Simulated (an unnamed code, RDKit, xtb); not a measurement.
# C4H8ClGeN: ranking a sample of isomers

Which of a sample of isomers of C4H8ClGeN is the most stable in the gas at 298.15 K, and what are its properties? The sample is small against all isomers, and the most stable one of this formula need not be in it.

The funnel: GFN2-xTB relaxations, single points with a density functional, relaxations at r2SCAN-D4/def2-SVP, harmonic vibrations (at GFN2-xTB), and a last energy at a higher level. All values are calculated.

### Step 1. Drawing up candidates

Isomers were taken from a list of plausible structures; this is a sample, not all of them. That gives 9 candidates.

```csv
label,SMILES,spin
c035,N#CC[CH2][GeH2][CH2]Cl,singlet
c094,N#C[C@H](CCl)[CH2][GeH3],singlet
c290,CC#[C][Ge@]([CH3])([NH2])[Cl],singlet
c484,N#[C][GeH2][CH2]CCCl,singlet
c625,N#C[CH2][GeH2][CH2]CCl,singlet
c642,N#CCC[CH2][GeH2][Cl],singlet
c773,C[C@H](CCl)[GeH2][C]#N,singlet
c810,C=C(Cl)[C@]1([GeH3])CN1,singlet
c963,[NH2][Ge@@H]1[CH2]C=C(Cl)[CH2]1,singlet
```

Candidates are built by distance geometry, with a force field where one applies, in up to four conformers (letters a to d).

### Step 2. Cheap relaxation of all starts

All 29 starts are relaxed the same way. One of them, c035d (taken from a list of plausible isomers, embedded by distance geometry and UFF), in full:

Contents of start.xyz:

```xyz
15
c035d
C      0.755061    -1.837824     2.285662
C      1.327043    -1.833078     0.941708
C      0.416533    -1.177780    -0.082362
C      2.032161     1.601660     0.167515
Cl     2.772958     1.246093    -1.446004
Ge     0.307383     0.748447     0.243316
N      0.291320    -1.793290     3.286062
H      2.342130    -1.328730     0.948812
H      1.484940    -2.885832     0.612173
H     -0.572892    -1.618355    -0.087936
H      0.823319    -1.346156    -1.085896
H     -0.369219     0.969528     1.644928
H     -0.635616     1.364645    -0.881777
H      2.661832     1.171878     0.967708
H      1.951628     2.711178     0.291361
```

Run with:

```
$ xtb start.xyz --gfn 2 --opt
```

Standard output, shortened:

```text
* xtb version 6.7.1
[...]
          :  # basis functions                  48          :
[...]
          :  # electrons                        40          :
[...]
          :  Hamiltonian                  GFN2-xTB          :
[...]
          :  net charge                          0          :
          :  unpaired electrons                  0          :
[...]
   *** convergence criteria satisfied after 13 iterations ***
[...]
   *** GEOMETRY OPTIMIZATION CONVERGED AFTER 31 ITERATIONS ***
[...]
   *** convergence criteria satisfied after 3 iterations ***
[...]
         ::                     SUMMARY                     ::
         :::::::::::::::::::::::::::::::::::::::::::::::::::::
         :: total energy             -21.982108278717 Eh    ::
         :: gradient norm              0.000369899136 Eh/a0 ::
         :: HOMO-LUMO gap              5.333026203816 eV    ::
         ::.................................................::
         :: SCC energy               -22.250961231207 Eh    ::
         :: -> isotropic ES            0.011385590052 Eh    ::
         :: -> anisotropic ES          0.002315051440 Eh    ::
         :: -> anisotropic XC          0.022411217518 Eh    ::
         :: -> dispersion             -0.011984918388 Eh    ::
         :: repulsion energy           0.268852952489 Eh    ::
         :: add. restraining           0.000000000000 Eh    ::
         :: total charge              -0.000000000000 e     ::
         :::::::::::::::::::::::::::::::::::::::::::::::::::::
[...]
        20        2.0000           -0.4086162             -11.1190 (HOMO)
        21                         -0.2126311              -5.7860 (LUMO)
[...]
     #   Z          covCN         q      C6AA      α(0)
     1   6          1.902     0.117    28.215     8.579
     2   6          3.819    -0.050    21.464     6.594
     3   6          3.717    -0.088    22.300     6.746
     4   6          3.622    -0.025    21.485     6.682
     5  17          1.021    -0.197   105.376    15.705
     6  32          3.794     0.126   169.130    23.341
     7   7          0.911    -0.238    26.219     7.406
     8   1          0.924     0.077     2.009     2.217
     9   1          0.924     0.063     2.165     2.301
    10   1          0.924     0.042     2.426     2.436
    11   1          0.924     0.054     2.268     2.355
    12   1          0.938     0.006     2.960     2.690
    13   1          0.937    -0.002     3.094     2.750
    14   1          0.925     0.059     2.207     2.323
[...]
     #   Z sym  total        # sym  WBO       # sym  WBO       # sym  WBO
 ---------------------------------------------------------------------------
     1   6      3.944 --     7      2.835     2      1.058
     2   6      3.996 --     1      1.058     3      0.986     9      0.946
                             8      0.941
     3   6      3.989 --     2      0.986    10      0.967    11      0.960
                             6      0.881
     4   6      3.907 --    15      0.976    14      0.974     5      0.959
                             6      0.856
     5  17      1.056 --     4      0.959
     6  32      3.600 --     3      0.881     4      0.856    13      0.847
                            12      0.840
     7   7      3.013 --     1      2.835
     8   1      0.994 --     2      0.941
     9   1      0.996 --     2      0.946
[...]
molecular dipole:
                 x           y           z       tot (Debye)
 q only:       -0.521      -0.129      -0.403
   full:       -0.077      -0.331      -0.823       2.262
molecular quadrupole (traceless):
[...]
          | TOTAL ENERGY              -21.982108278717 Eh   |
          | GRADIENT NORM               0.000369899136 Eh/α |
          | HOMO-LUMO GAP               5.333026203816 eV   |
           -------------------------------------------------
[...]
```

### Step 3. Distinct minima at GFN2-xTB

29 of the 29 relaxations converged. 29 distinct structures remain, the lowest 22 here:

```csv
label,start,SMILES after,spin,energy (kcal/mol)
c642c,drawn,N#CCC[CH2][GeH2][Cl],singlet,0.0
c642a,drawn,N#CCC[CH2][GeH2][Cl],singlet,0.3
c642d,drawn,N#CCC[CH2][GeH2][Cl],singlet,0.4
c642b,drawn,N#CCC[CH2][GeH2][Cl],singlet,0.5
c290a,drawn,CC#[C][Ge@]([CH3])([NH2])[Cl],singlet,14.1
c963a,drawn,[NH2][Ge@@H]1[CH2]C=C(Cl)[CH2]1,singlet,21.5
c963b,drawn,[NH2][Ge@@H]1[CH2]C=C(Cl)[CH2]1,singlet,22.3
c625d,drawn,N#C[CH2][GeH2][CH2]CCl,singlet,34.3
c094b,drawn,N#C[C@H](CCl)[CH2][GeH3],singlet,36.4
c094c,drawn,N#C[C@H](CCl)[CH2][GeH3],singlet,36.9
c094d,drawn,N#C[C@H](CCl)[CH2][GeH3],singlet,37.0
c094a,drawn,N#C[C@H](CCl)[CH2][GeH3],singlet,37.1
c625c,drawn,N#C[CH2][GeH2][CH2]CCl,singlet,37.6
c625a,drawn,N#C[CH2][GeH2][CH2]CCl,singlet,38.0
c625b,drawn,N#C[CH2][GeH2][CH2]CCl,singlet,38.6
c773b,drawn,C[C@H](CCl)[GeH2][C]#N,singlet,39.0
c773c,drawn,C[C@H](CCl)[GeH2][C]#N,singlet,39.1
c773d,drawn,C[C@H](CCl)[GeH2][C]#N,singlet,39.1
c035d,drawn,N#CC[CH2][GeH2][CH2]Cl,singlet,40.4
c035c,drawn,N#CC[CH2][GeH2][CH2]Cl,singlet,40.9
c810b,drawn,C=C(Cl)[C@]1([GeH3])CN1,singlet,41.0
c035a,drawn,N#CC[CH2][GeH2][CH2]Cl,singlet,41.1
```

### Step 4. Single points on the low minima

A choice of the minima (the low ones first, few conformers of a pattern, up to a cap) and the lowest that fell apart get a single point at r2SCAN-D4/def2-SVP on the tight-binding geometry, and one at HF/STO-3G for comparison. The lowest singlets are also tried as triplets at the same geometry (label ending in t). Within 30 kcal/mol but not screened, among others: c642d, c642b. The first, c642c:

Contents of input.yaml:

```yaml
crystal:
  periodic: [false, false, false]
  atoms:
    - {symbol: C, position_ang: [1.262103, -1.663510, 2.354562]}
    - {symbol: C, position_ang: [0.555405, -0.721682, 1.526471]}
    - {symbol: C, position_ang: [-0.251594, 0.264697, 2.376430]}
    - {symbol: C, position_ang: [-1.105296, 1.178822, 1.506367]}
    - {symbol: Cl, position_ang: [1.548488, 3.187415, 1.253050]}
    - {symbol: Ge, position_ang: [-0.073140, 2.318587, 0.234442]}
    - {symbol: "N", position_ang: [1.810984, -2.405477, 3.028646]}
    - {symbol: H, position_ang: [1.286695, -0.176402, 0.919297]}
    - {symbol: H, position_ang: [-0.108826, -1.276932, 0.857203]}
    - {symbol: H, position_ang: [0.438150, 0.865212, 2.974535]}
    - {symbol: H, position_ang: [-0.893213, -0.291149, 3.066140]}
    - {symbol: H, position_ang: [-1.827206, 0.586971, 0.941594]}
    - {symbol: H, position_ang: [-1.679477, 1.848131, 2.151059]}
    - {symbol: H, position_ang: [-0.926514, 3.437008, -0.321420]}
    - {symbol: H, position_ang: [0.490022, 1.560151, -0.952585]}
basis:
  gaussian:
    orbitals: def2-SVP
hamiltonian:
  xc: r2scan
  dispersion: d4
scf:
  lower_state_search: "off"
```

Run with:

```
$ dft run input.yaml --threads 4 --pin off --max-ram 7830MiB --events-out events.jsonl --progress --plain --runs-dir runs
```

Standard output, shortened:

```text
Warning: RAYON_NUM_THREADS=4 ignored (pool sized by the plan → 4); use --threads N
Functional definition: r2SCAN
  name "r2SCAN"
[...]
1814 factors; their error is unknown
[...]
mean field -74790.28454278 eV, -2748.4922622716 hartree, gradient 3.0e-6 eV, S^2 0.000000; 0 other end points of the search recorded, 0 dependent functions left out
reference -74790.28455318 eV, -2748.4922626537 hartree; 44, 44 occupied and 116, 116 virtual orbitals, 1814 factors
Total energy: -74790.38772074 eV, -2748.4960539918 hartree
Checks for a lower state left out: stability, starts, cluster_reference, orbital_swaps, neighbouring_geometries, increment
```

It took 2.7 s on 4 threads of Arm Neoverse V1, shared host; peak memory 0.24 GiB.

Relative energies in kcal/mol, each column from its lowest structure that stays in one piece:

```csv
label,SMILES,spin,GFN2-xTB,HF/STO-3G,r2SCAN-D4/def2-SVP
c642a,N#CCC[CH2][GeH2][Cl],singlet,0.3,0.0,0.0
c642c,N#CCC[CH2][GeH2][Cl],singlet,0.0,1.7,0.7
c290a,CC#[C][Ge@]([CH3])([NH2])[Cl],singlet,14.1,15.9,5.3
c963a,[NH2][Ge@@H]1[CH2]C=C(Cl)[CH2]1,singlet,21.5,28.6,13.6
c963b,[NH2][Ge@@H]1[CH2]C=C(Cl)[CH2]1,singlet,22.3,29.5,13.7
c290at,CC#[C][Ge@]([CH3])([NH2])[Cl],triplet,–,–,121.6
c642at,N#CCC[CH2][GeH2][Cl],triplet,–,–,154.0
```

### Step 5. Relaxing the best candidates

3 candidates are relaxed at r2SCAN-D4/def2-SVP (chosen among the lowest in one piece, one conformer a pattern). The first, c642a:

Contents of input.yaml:

```yaml
crystal:
  periodic: [false, false, false]
  atoms:
    - {symbol: C, position_ang: [0.820735, -1.668332, 1.635049]}
    - {symbol: C, position_ang: [1.121617, -2.483121, 0.485278]}
    - {symbol: C, position_ang: [1.050560, -1.663647, -0.809905]}
    - {symbol: C, position_ang: [2.084254, -0.543662, -0.831599]}
    - {symbol: Cl, position_ang: [0.087331, 1.393070, -2.661470]}
    - {symbol: Ge, position_ang: [1.993824, 0.526615, -2.506854]}
    - {symbol: N, position_ang: [0.584434, -1.009447, 2.538574]}
    - {symbol: H, position_ang: [2.124620, -2.901966, 0.614386]}
    - {symbol: H, position_ang: [0.403208, -3.307457, 0.452879]}
    - {symbol: H, position_ang: [1.215277, -2.335878, -1.656511]}
    - {symbol: H, position_ang: [0.048547, -1.238237, -0.911487]}
    - {symbol: H, position_ang: [3.087602, -0.961174, -0.729837]}
    - {symbol: H, position_ang: [1.924923, 0.120776, 0.020563]}
    - {symbol: H, position_ang: [2.196000, -0.334653, -3.736431]}
    - {symbol: H, position_ang: [3.016281, 1.640114, -2.544076]}
basis:
  gaussian: {orbitals: def2-SVP}
total_charge: 0
hamiltonian: {xc: {name: r2SCAN}, dispersion: d4}
scf: {lower_state_search: off}
relax: {f_tol: 0.006}
```

Run with:

```
$ dft run input.yaml --threads 4 --pin off --max-ram 7830MiB --events-out events.jsonl --progress --plain --runs-dir runs
```

Standard output, shortened:

```text
Warning: RAYON_NUM_THREADS=4 ignored (pool sized by the plan → 4); use --threads N
[...]
[... 2 set-up lines as earlier in the session ...]
[...]
1814 factors; their error is unknown
[...]
mean field -74790.31554059 eV, -2748.4934014199 hartree, gradient 2.6e-6 eV, S^2 0.000000; 0 other end points of the search recorded, 0 dependent functions left out
[...]
reference -74790.31555122 eV, -2748.4934018108 hartree; 44, 44 occupied and 116, 116 virtual orbitals, 1814 factors
relax step   1: F+E_penalty+E_count = -74790.41626966 eV  Δ(F+E_penalty+E_count) = +0.000e0 eV  max|allowed force component| = 2.015e0 eV/Å  Δτ_max = 0.0000 Å  (20 SCF iters, accepted)
[...]
relax step   4: F+E_penalty+E_count = -74790.55030709 eV  Δ(F+E_penalty+E_count) = -9.011e-4 eV  max|allowed force component| = 2.741e-2 eV/Å  Δτ_max = 0.0091 Å  (22 SCF iters, accepted)
[...]
Atom 6 at     0.690851    -0.982963     2.601580 Å, force    -0.002220     0.002468    -0.000426 eV/Å
Atom 7 at     2.057330    -2.980413     0.589848 Å, force     0.000453    -0.000088    -0.000449 eV/Å
Atom 8 at     0.315413    -3.268469     0.454403 Å, force    -0.000339    -0.000171     0.000531 eV/Å
Atom 9 at     1.185727    -2.351293    -1.659576 Å, force    -0.000854     0.001177     0.000066 eV/Å
Atom 10 at     0.039804    -1.212479    -0.941339 Å, force     0.000332    -0.000036     0.000272 eV/Å
Atom 11 at     3.116589    -0.959541    -0.772355 Å, force    -0.000930     0.000813     0.001258 eV/Å
Atom 12 at     1.960403     0.151139    -0.012041 Å, force     0.000095    -0.000475    -0.000595 eV/Å
Atom 13 at     2.320818    -0.335539    -3.745547 Å, force    -0.001438    -0.000180     0.000225 eV/Å
Atom 14 at     2.955177     1.743295    -2.433832 Å, force    -0.000324     0.000475     0.000316 eV/Å
Dipole moment:     0.514375    -0.599788    -0.515063 e Å
Checks for a lower state left out: stability, starts, cluster_reference, orbital_swaps, neighbouring_geometries, increment
```

Wall time 38 s (4 threads of Arm Neoverse V1, shared host); peak memory 0.25 GiB.

Energy change by step (eV): 0.0000, -0.1268, -0.1331, -0.1340, -0.1345, -0.1352, -0.1357, -0.1360, -0.1362, -0.1362, -0.1363, -0.1363.

After the run. Bond lengths: C1–C2 1.459 Å, C2–C3 1.540 Å, C3–C4 1.527 Å, C4–Ge6 1.953 Å, Cl5–Ge6 2.176 Å, C1–N7 1.163 Å, C2–H8 1.104 Å, C2–H9 1.103 Å, C3–H10 1.104 Å, C3–H11 1.103 Å, C4–H12 1.106 Å, C4–H13 1.104 Å, Ge6–H14 1.536 Å, Ge6–H15 1.533 Å. Some angles: C1–C2–C3 112.8°, C2–C1–N7 178.2°, C2–C3–C4 113.2°, C3–C4–Ge6 113.3°, C4–Ge6–Cl5 106.7°, C1–C2–H8 108.0°, C1–C2–H9 108.4°, C3–C2–H8 110.4°, C3–C2–H9 110.4°, C2–C3–H10 107.5°.

### Step 6. After refinement

```csv
label,spin,r2SCAN-D4/def2-SVP (kcal/mol),"r2SCAN-D4/def2-SVP, relaxed (kcal/mol)",time
c642a,singlet,0.0,0.0,38 s
c290a,singlet,5.3,5.8,33 s
c963a,singlet,13.6,15.0,25 s
```

c642a: Bond lengths: C1–C2 1.459 Å, C2–C3 1.540 Å, C3–C4 1.527 Å, C4–Ge6 1.953 Å, Cl5–Ge6 2.176 Å, C1–N7 1.163 Å, C2–H8 1.104 Å, C2–H9 1.103 Å, C3–H10 1.104 Å, C3–H11 1.103 Å, C4–H12 1.106 Å, C4–H13 1.104 Å, Ge6–H14 1.536 Å, Ge6–H15 1.533 Å. Some angles: C1–C2–C3 112.8°, C2–C1–N7 178.2°, C2–C3–C4 113.2°, C3–C4–Ge6 113.3°, C4–Ge6–Cl5 106.7°, C1–C2–H8 108.0°, C1–C2–H9 108.4°, C3–C2–H8 110.4°, C3–C2–H9 110.4°, C2–C3–H10 107.5°.

c290a: Bond lengths: C1–C2 1.451 Å, C2–C3 1.224 Å, C3–Ge6 1.897 Å, C4–Ge6 1.931 Å, Cl5–Ge6 2.173 Å, Ge6–N7 1.831 Å, C1–H8 1.102 Å, C1–H9 1.102 Å, C1–H10 1.102 Å, C4–H11 1.099 Å, C4–H12 1.101 Å, C4–H13 1.099 Å, N7–H14 1.020 Å, N7–H15 1.020 Å. Some angles: C1–C2–C3 179.5°, C2–C3–Ge6 178.1°, C3–Ge6–C4 111.7°, C3–Ge6–Cl5 106.5°, C3–Ge6–N7 114.4°, C4–Ge6–Cl5 109.3°, C4–Ge6–N7 110.2°, Cl5–Ge6–N7 104.2°, C2–C1–H8 110.9°, C2–C1–H9 111.2°.

c963a: Bond lengths: C1–C2 1.504 Å, C2–C3 1.348 Å, C3–C4 1.497 Å, C3–Cl5 1.753 Å, C1–Ge6 1.986 Å, C4–Ge6 1.971 Å, Ge6–N7 1.839 Å, N7–H8 1.019 Å, N7–H9 1.019 Å, Ge6–H10 1.536 Å, C1–H11 1.106 Å, C1–H12 1.105 Å, C2–H13 1.096 Å, C4–H14 1.104 Å, C4–H15 1.104 Å. Some angles: C1–C2–C3 119.1°, C2–C1–Ge6 102.9°, C2–C3–C4 122.3°, C2–C3–Cl5 120.9°, C4–C3–Cl5 116.8°, C3–C4–Ge6 102.0°, C1–Ge6–C4 93.3°, C1–Ge6–N7 117.8°, C4–Ge6–N7 108.9°, C1–C2–H13 121.0°.

### Step 7. Vibrations and thermal terms

The lowest few in one piece go on as finalists. In this search the thermal terms come from GFN2-xTB at its own nearest minimum. The first, c642a:

Contents of start.xyz:

```xyz
15
c642a
C      0.859279    -1.661280     1.672197
C      1.081435    -2.474922     0.481241
C      1.044622    -1.650308    -0.818760
C      2.095590    -0.543888    -0.859030
Cl    -0.002436     1.243804    -2.699925
Ge     2.038614     0.515858    -2.498305
N      0.690851    -0.982963     2.601580
H      2.057330    -2.980413     0.589848
H      0.315413    -3.268469     0.454403
H      1.185727    -2.351293    -1.659576
H      0.039804    -1.212479    -0.941339
H      3.116589    -0.959541    -0.772355
H      1.960403     0.151139    -0.012041
H      2.320818    -0.335539    -3.745547
H      2.955177     1.743295    -2.433832
```

Run with:

```
$ xtb start.xyz --gfn 2 --ohess tight
```

Standard output, shortened:

```text
* xtb version 6.7.1
[...]
          :  # basis functions                  48          :
[...]
          :  # electrons                        40          :
[...]
          :  Hamiltonian                  GFN2-xTB          :
[...]
          :  net charge                          0          :
          :  unpaired electrons                  0          :
[...]
   *** convergence criteria satisfied after 14 iterations ***
[...]
   *** GEOMETRY OPTIMIZATION CONVERGED AFTER 12 ITERATIONS ***
[...]
   *** convergence criteria satisfied after 3 iterations ***
[...]
         ::                     SUMMARY                     ::
         :::::::::::::::::::::::::::::::::::::::::::::::::::::
         :: total energy             -22.046122237298 Eh    ::
         :: gradient norm              0.000192634052 Eh/a0 ::
         :: HOMO-LUMO gap              5.735294157940 eV    ::
         ::.................................................::
         :: SCC energy               -22.319465576392 Eh    ::
         :: -> isotropic ES            0.008407068533 Eh    ::
         :: -> anisotropic ES          0.002765664777 Eh    ::
         :: -> anisotropic XC          0.022110800897 Eh    ::
         :: -> dispersion             -0.010896701607 Eh    ::
         :: repulsion energy           0.273343339094 Eh    ::
         :: add. restraining           0.000000000000 Eh    ::
         :: total charge              -0.000000000000 e     ::
         :::::::::::::::::::::::::::::::::::::::::::::::::::::
[...]
        20        2.0000           -0.4215234             -11.4702 (HOMO)
        21                         -0.2107552              -5.7349 (LUMO)
[...]
molecular dipole:
                 x           y           z       tot (Debye)
 q only:        0.717      -0.775      -0.669
   full:        0.762      -1.133      -0.847       4.084
molecular quadrupole (traceless):
[...]
          | TOTAL ENERGY              -22.046122237375 Eh   |
          | TOTAL ENTHALPY            -21.929156021343 Eh   |
          | TOTAL FREE ENERGY         -21.976065702604 Eh   |
          | GRADIENT NORM               0.000193071059 Eh/α |
[...]
```

Hardware: 4 threads of Arm Neoverse V1, shared host.

### Step 8. Zero-point energy and free-energy terms

As xtb prints them, at 298.15 K, with its own treatment of low modes:

```csv
label,SMILES,spin,lowest mode (cm⁻¹),zero-point (kcal/mol),G − E (kcal/mol)
c642a,N#CCC[CH2][GeH2][Cl],singlet,28,66.7,44.0
c290a,CC#[C][Ge@]([CH3])([NH2])[Cl],singlet,14i,67.3,42.9
c963a,[NH2][Ge@@H]1[CH2]C=C(Cl)[CH2]1,singlet,39,67.5,45.9
```

c290a keeps an imaginary mode, a small one that points to a nearly free motion; the harmonic terms are rough for it.

### Step 9. Energies at the top level

Each finalist gets a single point at CCSD(T)/def2-SVP + MP2/def2-TZVPP - MP2/def2-SVP.

c642a, CCSD(T)/def2-SVP:

Contents of input.yaml:

```yaml
crystal:
  periodic: [false, false, false]
  atoms:
    - symbol: C
      position_ang: [0.859279, -1.661280, 1.672197]
    - symbol: C
      position_ang: [1.081435, -2.474922, 0.481241]
    - symbol: C
      position_ang: [1.044622, -1.650308, -0.818760]
    - symbol: C
      position_ang: [2.095590, -0.543888, -0.859030]
    - symbol: Cl
      position_ang: [-0.002436, 1.243804, -2.699925]
    - symbol: Ge
      position_ang: [2.038614, 0.515858, -2.498305]
    - symbol: N
      position_ang: [0.690851, -0.982963, 2.601580]
    - symbol: H
      position_ang: [2.057330, -2.980413, 0.589848]
    - symbol: H
      position_ang: [0.315413, -3.268469, 0.454403]
    - symbol: H
      position_ang: [1.185727, -2.351293, -1.659576]
    - symbol: H
      position_ang: [0.039804, -1.212479, -0.941339]
    - symbol: H
      position_ang: [3.116589, -0.959541, -0.772355]
    - symbol: H
      position_ang: [1.960403, 0.151139, -0.012041]
    - symbol: H
      position_ang: [2.320818, -0.335539, -3.745547]
    - symbol: H
      position_ang: [2.955177, 1.743295, -2.433832]
basis:
  gaussian: {orbitals: def2-SVP}
correlation: {method: ccsd_t, frozen_orbitals: {H: 0, Cl: 5, Ge: 9, C: 1, "N": 1}}
```

Run with:

```
$ dft run input.yaml --threads 4 --pin off --max-ram 7830MiB --events-out events.jsonl --progress --plain --runs-dir runs
```

Standard output, shortened:

```text
Warning: RAYON_NUM_THREADS=4 ignored (pool sized by the plan → 4); use --threads N
Functional definition: HF
  name "HF"
[...]
1619 factors; integrals over basis functions are off by at most 1.5e-3 eV
[...]
mean field -74693.12449187 eV, -2744.9216962580 hartree, gradient 2.4e-6 eV, S^2 0.000000; 0 other end points of the search recorded, 0 dependent functions left out
19 core orbitals not correlated: weight in the atoms' cores, before any rotation towards them, 1.000 or more for the frozen orbitals, at most 0.000 for the correlated occupied ones
reference -74693.12449187 eV, -2744.9216962580 hartree; 25, 25 occupied and 116, 116 virtual orbitals, 1619 factors
second order -29.02959508 eV of doubles, -0.00000000 eV of singles
cycle   1  -29.50746022 eV  change   -4.8e-1 eV  update   1.3e-1
[...]
cycle   9  -30.54302541 eV  change   -1.1e-6 eV  update   1.0e-5
perturbative correction -1.01760969 eV, -0.0373964663 hartree
Total energy: -74724.68512696 eV, -2746.0815282052 hartree
```

Run time: 60 s. Hardware: 4 threads of Arm Neoverse V1, shared host; peak memory 1.6 GiB.

[end of part 1 of 2]
